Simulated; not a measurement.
# NiHgH3: a trial structure relaxed, part 2 of 3

Aim: relax NiHgH3 from this start, cubic perovskite type (Pm-3m, No. 221), and see where it ends.

DFT PBE, scalar-relativistic, plane waves, PAW. Earlier steps stand in the parts before.

## (5) Rattled and relaxed without symmetry

Atoms are moved at random (σ = 0.15 Å a coordinate) and the cell is strained at random by about 1.5 %.

Contents of input.yaml:

```yaml
crystal:
  lattice:
    - [3.7698770403, -0.0665500008, 0.0225881201]
    - [-0.0665500008, 3.7411130525, -0.0088321555]
    - [0.0225881201, -0.0088321555, 3.7888871343]
  atoms:
    - { symbol: Ni, position: [0.078669208, 0.0696202832, 0.0075918144], spin: 0.6 }
    - { symbol: Hg, position: [0.4518656216, 0.4622169509, 0.4899357608] }
    - { symbol: H, position: [0.9715439895, 0.5050722958, 0.4751981616] }
    - { symbol: H, position: [0.4913457673, -0.0180173021, 0.4702064768] }
    - { symbol: H, position: [0.5065754136, 0.4811077721, 0.0570677864] }
basis:
  ecutwfc: 420
kpoints:
  mp_grid: { grid: [6, 6, 6] }
hamiltonian:
  xc: pbe
scf:
  occupations: { method: gaussian, width: 0.1 }
output:
  forces: true
  stress: true
  eigenvalues: true
  populations: true
magnetization:
  spin_polarized: true
relax:
  adjacent_minimum: "off"
  f_tol: 0.015
  max_steps: 120
  cell: { stress_tol: 0.15 }
```

On the command line:

```console
dft run input.yaml --threads 1 --pin off --max-ram 2560MiB --backend cpu --events-out ev --progress --plain --runs-dir out
```

Standard output:

```text
Warning: RAYON_NUM_THREADS=1 ignored (pool sized by the plan → 1); use --threads N
Engine: dft, x86_64-unknown-linux-gnu
Pseudopotentials: kind: paw
Pseudopotential: Ni, paw, valence charge 18, recommended cutoff 420 eV (normal), Ni.paw
Pseudopotential: Hg, paw, valence charge 20, recommended cutoff 420 eV (normal), Hg.paw
Pseudopotential: H, paw, valence charge 1, recommended cutoff 420 eV (normal), H.paw
Functional definition: PBE
  parameter kappa = 0.804
  parameter beta = 0.06672455060314922
  exchange = pbe_x(kappa = kappa, mu = beta*pi^2/3)
  correlation = pbe_c(beta = beta)
Crystal: 5 atoms, lattice volume = 53.418 Å³
Basis set: ecut = 420 eV, 1031 PW (Γ), exchange–correlation on 54×54×54 points (8 copies of the dense FFT grid, shifted against one another)
Bands: 26, of which v1, the nominal top of the filled ones, is band 21 counted from 1 (20 counted from 0)
Symmetry: 1 space group operations
Space group: P1 (ITA 1), of the structure as read, at distance tolerance 3.8e-5 Å
Magnetic group: BNS 1.1 (UNI 1), of the structure as read, at distance tolerance 3.8e-5 Å
k-points: 112 of 216 (time reversal used)
Non-local potential: Ni, projectors of the file, l = 0: 3, l = 1: 2, l = 2: 3, l = 3: 1
Non-local potential: Hg, projectors of the file, l = 0: 3, l = 1: 2, l = 2: 2, l = 3: 1
Non-local potential: H, projectors of the file, l = 0: 2, l = 1: 1
PAW form: soft (Blöchl's): semilocal exchange-correlation on the pseudo side does not see the compensation charge
PAW one-centre angular grid: Ni, 590 points (default); XC on 64 Gauss nodes
PAW one-centre angular grid: Hg, 590 points (default); XC on 64 Gauss nodes
PAW one-centre angular grid: H, 110 points (default); XC on 64 Gauss nodes
Initial density: superposition of atomic densities (chi_scale 0.1, normalization cell)
Starting moments: Σ|m| = 0.6 μB on 1 of 5 sites
Initial wavefunctions: pseudopotential atomic-orbital guess
Functional: x = pbe(κ = 0.804, μ = 0.2195149727645171), c = pbe(β = 0.06672455060314922)
SCF iter   1: F=—  HF=-19694.006801 eV  |F-HF|=—  |Δ(HF+E_count)|=         —  Δρ=6.77e-2 (↑6.18e-2 ↓6.77e-2)  dr2=8.21e0  dr2_m=1.04e-2  M=0.448 μB ∫|m|=0.531 μB  β_m=0.30  ethr=3.10e-3  ⟨swp⟩=5.9  Hψ=22940  notcnv=0
Mixer restart at iter 1: flushing history
preconditioner: auto → Kerker (q_TF=auto, 2.611 Å⁻¹)  [metal: Δε(μ)=0.003 eV  Ē_g=8.294 eV  σ=0.100 eV  W_gap=0.02  n_scr=18 (ndim 8)  ℏωp=25.4 eV  f_vac=0.000  D(μ)=3.77/eV (n_scr^D=32)]
spin=Collinear: Kerker preconditioning applied to the charge; magnetization (m = ρ↑ − ρ↓) channel mixes plain (no charge-response kernel on spin).
SCF iter   2: F=—  HF=-19695.119905 eV  |F-HF|=—  |Δ(HF+E_count)|=    1.11e0  Δρ=2.62e-2 (↑2.40e-2 ↓2.62e-2)  dr2=1.75e0  dr2_m=4.48e-3  M=0.472 μB ∫|m|=0.547 μB  β_m=0.39  ethr=3.10e-3  ⟨swp⟩=2.4  Hψ=12981  notcnv=0  defer=157
SCF iter   3: F=—  HF=-19695.444258 eV  |F-HF|=—  |Δ(HF+E_count)|=   3.24e-1  Δρ=3.00e-2 (↑1.80e-2 ↓3.00e-2)  dr2=1.34e0  dr2_m=2.33e-2  M=0.370 μB ∫|m|=0.465 μB  β_m=0.43  ethr=3.10e-3  ⟨swp⟩=2.0  Hψ=8611  notcnv=0  defer=163
SCF iter   4: F=—  HF=-19695.780725 eV  |F-HF|=—  |Δ(HF+E_count)|=   3.36e-1  Δρ=1.30e-2 (↑7.72e-3 ↓1.30e-2)  dr2=1.76e-1  dr2_m=3.08e-2  M=0.283 μB ∫|m|=0.391 μB  β_m=0.71  ethr=3.10e-3  ⟨swp⟩=2.2  Hψ=8258  notcnv=0  defer=164
SCF iter   5: F=—  HF=-19695.787644 eV  |F-HF|=—  |Δ(HF+E_count)|=         —  Δρ=1.73e-2 (↑1.73e-2 ↓1.35e-2)  dr2=1.24e-2  dr2_m=1.13e-1  M=0.049 μB ∫|m|=0.124 μB  β_m=0.71  ethr=4.28e-4  ⟨swp⟩=2.0  Hψ=9656  notcnv=0  defer=209
Mixer restart at iter 5: flushing history
SCF iter   6: F=—  HF=-19695.788946 eV  |F-HF|=—  |Δ(HF+E_count)|=   1.30e-3  Δρ=9.06e-3 (↑9.06e-3 ↓5.70e-3)  dr2=4.81e-3  dr2_m=2.62e-2  M=0.027 μB ∫|m|=0.072 μB  β_m=0.86  ethr=3.04e-5  ⟨swp⟩=2.8  Hψ=9707  notcnv=0  defer=209
SCF iter   7: F=—  HF=-19695.792418 eV  |F-HF|=—  |Δ(HF+E_count)|=   3.47e-3  Δρ=3.47e-3 (↑2.18e-3 ↓3.47e-3)  dr2=8.73e-3  dr2_m=2.21e-4  M=0.004 μB ∫|m|=0.013 μB  β_m=0.66  ethr=1.17e-5  ⟨swp⟩=2.0  Hψ=10835  notcnv=0  defer=209
SCF iter   8: F=—  HF=-19695.790617 eV  |F-HF|=—  |Δ(HF+E_count)|=   1.80e-3  Δρ=1.15e-3 (↑1.15e-3 ↓3.47e-4)  dr2=1.09e-3  dr2_m=1.08e-4  M=0.003 μB ∫|m|=0.011 μB  β_m=0.64  ethr=1.17e-5  ⟨swp⟩=2.0  Hψ=10592  notcnv=0  defer=205
SCF iter   9: F=—  HF=-19695.790515 eV  |F-HF|=—  |Δ(HF+E_count)|=   1.02e-4  Δρ=5.31e-4 (↑2.22e-4 ↓5.31e-4)  dr2=1.48e-4  dr2_m=1.56e-5  M=0.001 μB ∫|m|=0.004 μB  β_m=0.82  ethr=2.65e-6  ⟨swp⟩=2.0  Hψ=7478  notcnv=0  defer=204
SCF iter  10: F=—  HF=-19695.790582 eV  |F-HF|=—  |Δ(HF+E_count)|=   6.72e-5  Δρ=4.14e-4 (↑2.70e-4 ↓4.14e-4)  dr2=1.55e-4  dr2_m=2.90e-6  M=0.001 μB ∫|m|=0.002 μB  β_m=0.76  ethr=3.62e-7  ⟨swp⟩=1.0  Hψ=5880  notcnv=0  defer=204
SCF iter  11: F=—  HF=-19695.790560 eV  |F-HF|=—  |Δ(HF+E_count)|=   2.18e-5  Δρ=6.59e-5 (↑2.63e-5 ↓6.59e-5)  dr2=3.78e-6  dr2_m=3.55e-7  M=0.000 μB ∫|m|=0.001 μB  β_m=0.88  ethr=3.62e-7  ⟨swp⟩=2.0  Hψ=6931  notcnv=0  defer=204
SCF iter  12: F=—  HF=-19695.790559 eV  |F-HF|=—  |Δ(HF+E_count)|=   1.93e-6  Δρ=1.42e-5 (↑6.96e-6 ↓1.42e-5)  dr2=2.45e-7  dr2_m=2.09e-8  M=-0.000 μB ∫|m|=0.000 μB  β_m=0.94  ethr=9.23e-9  ⟨swp⟩=2.4  Hψ=8413  notcnv=0  defer=204
SCF iter  13: F=—  HF=-19695.790559 eV  |F-HF|=—  |Δ(HF+E_count)|=   2.06e-8  Δρ=5.91e-6 (↑5.91e-6 ↓2.83e-6)  dr2=1.76e-8  dr2_m=6.96e-9  M=-0.000 μB ∫|m|=0.000 μB  β_m=0.97  ethr=5.96e-10  ⟨swp⟩=2.0  Hψ=7640  notcnv=0  defer=204
SCF iter  14: F=—  HF=-19695.790559 eV  |F-HF|=—  |Δ(HF+E_count)|=   3.80e-9  Δρ=8.59e-7 (↑8.59e-7 ↓5.38e-7)  dr2=7.23e-10  dr2_m=7.95e-11  M=-0.000 μB ∫|m|=0.000 μB  β_m=0.99  ethr=4.30e-11  ⟨swp⟩=2.2  Hψ=7980  notcnv=0  defer=204
SCF iter  15: F=-19695.790559 eV  HF=-19695.790559 eV  |F-HF|=3.64e-12  |Δ(HF+E_count)|=  1.06e-10  Δρ=2.09e-7 (↑2.09e-7 ↓1.70e-7)  dr2=3.69e-11  dr2_m=6.07e-12  M=-0.000 μB ∫|m|=0.000 μB  ethr=1.76e-12  ⟨swp⟩=6.5  Hψ=20639  notcnv=0
WARN: the starting moments were not kept: the SCF closed with an absolute magnetisation of 4.8e-6 μB, where they sum to 0.6 μB in size (1 site). That is at most 0.1 of that sum. Measured as dr2_m measures the in/out step, that magnetisation stands 1.5e-11 eV from none, at or under the dr2_threshold of 1.0e-7 eV: it is no larger than a step whose dr2_m would equal this threshold. The system may hold no moment; this SCF shows only that its start led to no more than that. To try another start: raise the starting moments (crystal.atoms[].spin, magnetization.per_species, magnetization.initial_magnetization, or on a non-collinear deck that types none of these the spinor_matrix: blocks that start its atoms; where the total moment is fixed, keep their sum and leave initial_magnetization as it is; typed ones take the place of any that the run laid by itself, positive ones on a crystal's lanthanoids without a Hubbard term where scf.initial_density.shell_occupations: [] is typed) or, if the notice of its spin-set hold's release reads "site moments contracting" or "site moments show no strong build", lengthen the hold (scf.mixing.spin_hold: { on: { confirm: 4 } }). Each may lead to a state that holds a moment. A second SCF, from the converged charge density, with the starting moments and any scf.initial_density.shell_occupations laid on it anew, would have followed, and was not run: the deck does not ask for one (magnetization.retry_lost_moments is false, the default). To let it run, set magnetization.retry_lost_moments: true and run the deck again, where that key's refused combinations let it; where memory then withholds it, that run's warning says so.
SCF 1 converged in 15 iterations: F = -19695.790559 eV  dr2 = 3.69e-11
relax step   1: F+E_penalty+E_count = -19695.79055858 eV  Δ(F+E_penalty+E_count) = +0.000e0 eV  max|allowed force component| = 1.945e0 eV/Å  Δτ_max = 0.0000 Å  P = +2.178 GPa  Ω = 53.418 Å³  (15 SCF iters, dr2 threshold 1.00e-7 eV, accepted)
[... from here on, the SCF cycles and remarks between the steps are left out, and one step in 5 is shown ...]
relax step   2: F+E_penalty+E_count = -19696.39202276 eV  Δ(F+E_penalty+E_count) = -6.015e-1 eV  max|allowed force component| = 1.051e0 eV/Å  Δτ_max = 0.1948 Å  P = +1.609 GPa  Ω = 54.011 Å³  energy of the carried Pulay correction = -5.506e-4 eV  (11 SCF iters, dr2 threshold 5.00e-7 eV, accepted)
relax step   5: F+E_penalty+E_count = -19697.50166681 eV  Δ(F+E_penalty+E_count) = -2.901e-1 eV  max|allowed force component| = 8.811e-1 eV/Å  Δτ_max = 0.1953 Å  P = -2.259 GPa  Ω = 60.741 Å³  energy of the carried Pulay correction = -6.398e-3 eV  (11 SCF iters, dr2 threshold 5.00e-7 eV, accepted)
relax step  10: F+E_penalty+E_count = -19698.48126877 eV  Δ(F+E_penalty+E_count) = -4.533e-2 eV  max|allowed force component| = 2.017e-1 eV/Å  Δτ_max = 0.0935 Å  P = -0.873 GPa  Ω = 55.268 Å³  energy of the carried Pulay correction = -1.698e-3 eV  (9 SCF iters, dr2 threshold 5.00e-7 eV, accepted)
relax step  15: F+E_penalty+E_count = -19698.97408306 eV  Δ(F+E_penalty+E_count) = -7.356e-2 eV  max|allowed force component| = 1.778e-1 eV/Å  Δτ_max = 0.1916 Å  P = -0.855 GPa  Ω = 48.735 Å³  energy of the carried Pulay correction = +4.572e-3 eV  (10 SCF iters, dr2 threshold 5.00e-7 eV, accepted)
relax step  20: F+E_penalty+E_count = -19699.17459223 eV  Δ(F+E_penalty+E_count) = +8.061e-3 eV  max|allowed force component| = 2.890e-1 eV/Å  Δτ_max = 0.0603 Å  P = +1.253 GPa  Ω = 49.919 Å³  energy of the carried Pulay correction = +3.377e-3 eV  (10 SCF iters, dr2 threshold 5.00e-7 eV, rejected (line search))
relax step  25: F+E_penalty+E_count = -19699.19744369 eV  Δ(F+E_penalty+E_count) = -5.127e-5 eV  max|allowed force component| = 8.033e-3 eV/Å  Δτ_max = 0.0184 Å  P = -0.067 GPa  Ω = 50.249 Å³  energy of the carried Pulay correction = +3.048e-3 eV  (11 SCF iters, accepted)
relax step  30: F+E_penalty+E_count = -19699.33663603 eV  Δ(F+E_penalty+E_count) = -3.274e-2 eV  max|allowed force component| = 8.472e-2 eV/Å  Δτ_max = 0.0375 Å  P = +0.106 GPa  Ω = 53.018 Å³  energy of the carried Pulay correction = -2.595e-3 eV  (11 SCF iters, dr2 threshold 5.00e-7 eV, accepted)
relax step  35: F+E_penalty+E_count = -19699.35301023 eV  Δ(F+E_penalty+E_count) = -1.796e-4 eV  max|allowed force component| = 1.946e-2 eV/Å  Δτ_max = 0.0212 Å  P = -0.025 GPa  Ω = 53.588 Å³  energy of the carried Pulay correction = -3.122e-3 eV  (10 SCF iters, accepted)
relax step  40: F+E_penalty+E_count = -19699.36912761 eV  Δ(F+E_penalty+E_count) = -1.594e-2 eV  max|allowed force component| = 6.392e-3 eV/Å  Δτ_max = 0.0000 Å  P = +0.426 GPa  Ω = 53.801 Å³  stress off target by 1.09e0 GPa  SCF on the basis re-selected at this cell (its energy is not comparable with the rows above)  (11 SCF iters)
relax step  45: F+E_penalty+E_count = -19699.38174434 eV  Δ(F+E_penalty+E_count) = -3.921e-3 eV  max|allowed force component| = 7.277e-2 eV/Å  Δτ_max = 0.0933 Å  P = -0.165 GPa  Ω = 56.879 Å³  energy of the carried Pulay correction = -3.339e-3 eV  (9 SCF iters, dr2 threshold 4.78e-7 eV, accepted)
relax step  50: F+E_penalty+E_count = -19699.46338631 eV  Δ(F+E_penalty+E_count) = -3.772e-2 eV  max|allowed force component| = 1.112e-1 eV/Å  Δτ_max = 0.1097 Å  P = +0.087 GPa  Ω = 55.638 Å³  energy of the carried Pulay correction = -1.871e-3 eV  (10 SCF iters, dr2 threshold 5.00e-7 eV, accepted)
relax step  55: F+E_penalty+E_count = -19699.50718275 eV  Δ(F+E_penalty+E_count) = +4.103e-4 eV  max|allowed force component| = 2.065e-2 eV/Å  Δτ_max = 0.0658 Å  P = +0.049 GPa  Ω = 55.633 Å³  energy of the carried Pulay correction = -1.972e-3 eV  (8 SCF iters, dr2 threshold 5.00e-7 eV, rejected (line search))
relax step  60: F+E_penalty+E_count = -19699.53051481 eV  Δ(F+E_penalty+E_count) = -2.971e-4 eV  max|allowed force component| = 1.395e-2 eV/Å  Δτ_max = 0.0158 Å  P = +0.034 GPa  Ω = 56.566 Å³  energy of the carried Pulay correction = -8.292e-4 eV  (9 SCF iters, dr2 threshold 9.19e-8 eV, accepted)
relax step  61: F+E_penalty+E_count = -19699.53153885 eV  Δ(F+E_penalty+E_count) = -1.024e-3 eV  max|allowed force component| = 1.394e-2 eV/Å  Δτ_max = 0.0000 Å  P = +0.030 GPa  Ω = 56.566 Å³  stress off target by 7.25e-2 GPa  SCF on the basis re-selected at this cell (its energy is not comparable with the rows above)  (10 SCF iters)
[... 1 line left out ...]
SCF converged after 10 iterations
Magnetization: -0.0000 μB (20.5000 up, 20.5000 down)
Absolute magnetization: 0.0000 μB (∫|ρ↑−ρ↓|, with the PAW one-centre terms)
Spin contamination: 0.0000 ħ² per cell (⟨S²⟩ above its minimum at these occupations)
Per-site moments (μB) at R_I (Å): [(1.048593890023091e-10, 0.6250404557177732), (-5.7932128229902096e-11, 0.9822108925355265), (3.8888392656258995e-10, 0.6304560024311742), (-1.3877940364166598e-10, 0.6592620024648483), (-6.267849940624269e-10, 0.6250404557177732)]
Free energy (F): -19699.531539 eV
Harris-Foulkes:  -19699.531539 eV  (|F-HF|=5.09e-11)
Internal energy: -19699.529309 eV  (E = F + TS)
E sigma→0 (E₀):  -19699.530424 eV
Entropy (-TS):   -0.002230 eV (-0.446 meV/atom)
Fermi energy:    8.743420 eV
--- Per-component energies (eV) ---
  E_band       = -955.542475
  E_kinetic    = 926.126335
  E_local      = -8749.165952  (includes V_loc(G=0)·N_el)
  E_nonlocal   = 710.747101
  E_hartree    = 3765.362908
  E_xc         = -331.745800
  E_vxc        = -405.981966  (∫ρ·V_xc dr)
  E_paw        = -11575.245453  (= ΣΔE_a)
  E_vpaw       = -967.991384  (= ΣTr[D̂ρ^β])
  E_aug_tail   = -0.001791  (compensation charges beyond the density's cutoff)
  E_ewald      = -4445.606658
  E_smearing   = -0.002230  (= −TS)
  E_closure    = -0.000000  (closes the sum)
  Σ components = -19699.531539   (vs F -19699.531539, Δ=0.00e0)
--- Forces (eV/Å), atoms counted from 1 ---
  atom   1  Ni     0.00889720    -0.00267753    -0.00174265
  atom   2  Hg    -0.00056314     0.00058445     0.00032995
  atom   3  H     -0.00324248     0.00199116     0.00066616
  atom   4  H     -0.01393816     0.00312440     0.00202923
  atom   5  H      0.00884510    -0.00302230    -0.00128269
  max |Σ_I F_I| component: 1.48e-6 eV/Å
--- Stress (GPa, compression-positive) ---
        0.064895       0.023406       0.008352
        0.023406      -0.010549      -0.008907
        0.008352      -0.008907       0.036219
  P = ⅓ Tr σ = 0.0302 GPa (0.302 kbar)
--- Band table (eV; the first three rows and the last of 224) ---
[... 4 lines left out ...]
--- Relaxed structure (57 steps of the walk, 53 accepted, 4 SCFs on fresh bases) ---
  F+E_penalty+E_count = -19699.53153885 eV   max|allowed force component| = 1.394e-2 eV/Å   (the final SCF, on the basis selected at the relaxed cell)
  cell:  # Å, volume = 56.5662 Å³
    - [5.149230577639379, 0.9872392888575372, 0.515444128498703]
    - [0.9616005102877858, 4.1650531091855205, -0.07930674126111777]
    - [0.5284807727070114, -0.06828782231534158, 2.820045605156049]
  atoms:
    - { symbol: Ni, position: [0.30593770201818266, 0.19709141163211702, 0.09706812251918674] }
    - { symbol: Hg, position: [0.45794113335953085, 0.6220634475234751, 0.5212274554369927] }
    - { symbol: H, position: [0.9744098676258227, 0.3610738423246183, 0.26249445424946294] }
    - { symbol: H, position: [0.12709373539582522, 0.2853958757538643, 0.686314481258104] }
    - { symbol: H, position: [0.6346175616006374, 0.03437542266592501, -0.06710451346374585] }
--- Löwdin populations: 5 sites ---
  site symbol       q [e]    m [muB]
     0     Ni     17.6991     0.0000
     1     Hg     19.2740    -0.0000
     2      H      1.2353     0.0000
     3      H      1.1179    -0.0000
     4      H      1.2655    -0.0000
  spilling = 0.009958 (of n_electrons = 41.000000)
```

It took 15 min on 1 thread of AMD EPYC 9R45 (Zen 5), shared host; peak memory 0.65 GiB.

The steps of the relaxation:

```csv
step,E - E(step 1) (eV/cell),largest force component (eV/Å),pressure (GPa),volume (Å³)
1,0.0000,1.9453,2.18,53.42
2,-0.6015,1.0512,1.61,54.01
3,-1.0851,0.6302,4.08,54.60
4,-1.4210,0.7731,2.36,58.49
5,-1.7111,0.8811,-2.26,60.74
6,-2.1678,0.6827,-1.02,60.70
7,-2.3221,1.7647,2.61,59.66
8,-2.5335,0.6008,-0.50,58.92
9,-2.6454,0.2554,-1.59,56.91
10,-2.6907,0.2017,-0.87,55.27
11,-2.7945,0.2368,-0.10,52.93
12,-2.9201,0.3151,0.57,50.55
13,-3.0289,0.3163,0.82,48.89
14,-3.1100,0.2620,-0.17,48.74
15,-3.1835,0.1778,-0.86,48.73
16,-3.2281,0.2322,-0.17,47.69
17,-3.3001,0.1782,-0.35,48.31
18,-3.3457,0.3215,1.09,48.35
19,-3.3921,0.1082,-0.81,50.54
20,-3.3840,0.2889,1.25,49.92
21,-3.4011,0.0648,-0.30,50.35
22,-3.4048,0.0289,-0.01,50.21
23,-3.4064,0.0193,0.06,50.22
24,-3.4068,0.0043,0.03,50.20
25,-3.4069,0.0080,-0.07,50.25
26,-3.4070,0.0052,0.05,50.20
27,-3.4552,0.0059,1.46,50.20
28,-3.4811,0.0824,2.18,50.55
29,-3.5133,0.1187,0.96,51.90
30,-3.5461,0.0847,0.11,53.02
31,-3.5564,0.0675,-0.40,53.78
32,-3.5611,0.0296,0.01,53.43
33,-3.5621,0.0231,0.02,53.56
34,-3.5623,0.0127,0.01,53.56
35,-3.5625,0.0195,-0.03,53.59
36,-3.5626,0.0160,-0.01,53.63
37,-3.5625,0.0243,-0.08,53.78
38,-3.5626,0.0236,0.06,53.76
39,-3.5626,0.0065,0.00,53.80
40,-3.5786,0.0064,0.43,53.80
41,-3.5820,0.0373,-0.08,54.67
42,-3.5844,0.0485,0.00,55.36
43,-3.5643,0.4086,-0.95,57.46
44,-3.5873,0.0432,-0.04,56.03
45,-3.5912,0.0728,-0.17,56.88
46,-3.5928,0.1038,-0.34,57.61
47,-3.5965,0.0811,-0.26,57.99
48,-3.6054,0.0365,0.07,57.57
49,-3.6351,0.2061,-0.96,57.27
50,-3.6728,0.1112,0.09,55.64
51,-3.6028,1.2867,3.47,53.94
52,-3.6968,0.2004,0.34,55.20
53,-3.7135,0.0849,-0.20,55.72
54,-3.7170,0.0325,0.18,55.51
55,-3.7166,0.0206,0.05,55.63
56,-3.7178,0.0045,0.00,55.62
57,-3.7334,0.0057,0.40,55.62
58,-3.7377,0.0171,0.27,56.07
59,-3.7397,0.0383,-0.01,56.57
60,-3.7400,0.0140,0.03,56.57
61,-3.7410,0.0139,0.03,56.57
```

Step 1 is the start. Steps 27, 40, 57, 61 each repeat the geometry before them on a plane-wave basis chosen anew, so the energy can jump there without any move. Steps 20, 43, 51, 55 were tried and not accepted.

|  | before | after | change |
| --- | --- | --- | --- |
| a (Å) | 3.771 | 5.268 | +39.7 % |
| b (Å) | 3.742 | 4.275 | +14.3 % |
| c (Å) | 3.789 | 2.870 | -24.3 % |
| α (°) | 90.27 | 90.00 | -0.3 % |
| β (°) | 89.31 | 74.24 | -16.9 % |
| γ (°) | 92.03 | 66.39 | -27.9 % |
| volume (Å³/atom) | 10.68 | 11.31 | +5.9 % |
| shortest distance (Å) | 1.652 | 1.515 | -8.3 % |
| space group (0.01 Å) | P1 | Cm | changed |

Per atom:

```
atom  Löwdin electrons
 Ni1             17.70
 Hg2             19.27
  H3              1.24
  H4              1.12
  H5              1.27
```

The Löwdin counts miss 0.41 of the 41 electrons, which the atomic orbitals do not span, so they are no charges.

Against the unmoved cell on the same mesh the energy changed by -753.5 meV/atom and the volume by +7.1 %; the space group found is Imm2 at a tolerance of 0.1 Å. It fell into a lower structure: the start was a saddle or a shallow minimum. That structure is relaxed properly next.

## (6) A first look at the start (the lower structure)

Contents of input.yaml:

```yaml
crystal:
  lattice:
    - [-1.4349749448, 2.1376758701, 4.6101856239]
    - [1.4349749448, -2.1376758701, 4.6101856239]
    - [1.4349749448, 2.1376758701, -4.6101856239]
  atoms:
    - { symbol: Ni, position: [0.0970681225, 0.0970681225, 0.0] }
    - { symbol: Hg, position: [0.5210664068, 0.5210664068, 0.0] }
    - { symbol: H, position: [0.2628320397, 0.2628320397, 0.0] }
    - { symbol: H, position: [0.1864901058, 0.6864901058, 0.5] }
    - { symbol: H, position: [0.9327281927, 0.9327281927, 0.0] }
basis:
  ecutwfc: 420
kpoints:
  mp_grid: { grid: [8, 8, 8] }
hamiltonian:
  xc: pbe
scf:
  occupations: { method: gaussian, width: 0.1 }
  lower_state_search: "off"
output:
  forces: true
  stress: true
  eigenvalues: true
```

On the command line:

```console
dft run input.yaml --threads 1 --pin off --max-ram 2560MiB --backend cpu --events-out ev --progress --plain --runs-dir out
```

Standard output, cut to the lines that bear on the results:

```text
[...]
SCF converged after 8 iterations
Free energy (F): -19699.521677 eV
[...]
E sigma→0 (E₀):  -19699.519580 eV
Entropy (-TS):   -0.004195 eV (-0.839 meV/atom)
Fermi energy:    8.794812 eV
[...]
--- Forces (eV/Å), atoms counted from 1 ---
  atom   1  Ni     0.00000000     0.00000000     0.02223849
  atom   2  Hg    -0.00000000     0.00000000    -0.02359134
  atom   3  H     -0.00000000     0.00000000    -0.02814567
  atom   4  H      0.00000000    -0.00000000     0.03742036
  atom   5  H     -0.00000000     0.00000000    -0.00793169
[...]
--- Stress (GPa, compression-positive) ---
       -0.554669       0.000000       0.000000
        0.000000       0.636185       0.000000
        0.000000       0.000000       0.218075
  P = ⅓ Tr σ = 0.0999 GPa (0.999 kbar)
--- Band table (eV; the first three rows and the last of 95) ---
[... band rows left out ...]
[...]
```

It took 4.1 s on 1 thread of AMD EPYC 9R45 (Zen 5), shared host; peak memory 0.5 GiB.

From the probe: pressure 0.1 GPa, largest force 0.04 eV/Å, gap on this mesh none (metal). The gap decides the next run's mesh: 16×16×16 points.

(Part 2 of 3 ends here.)
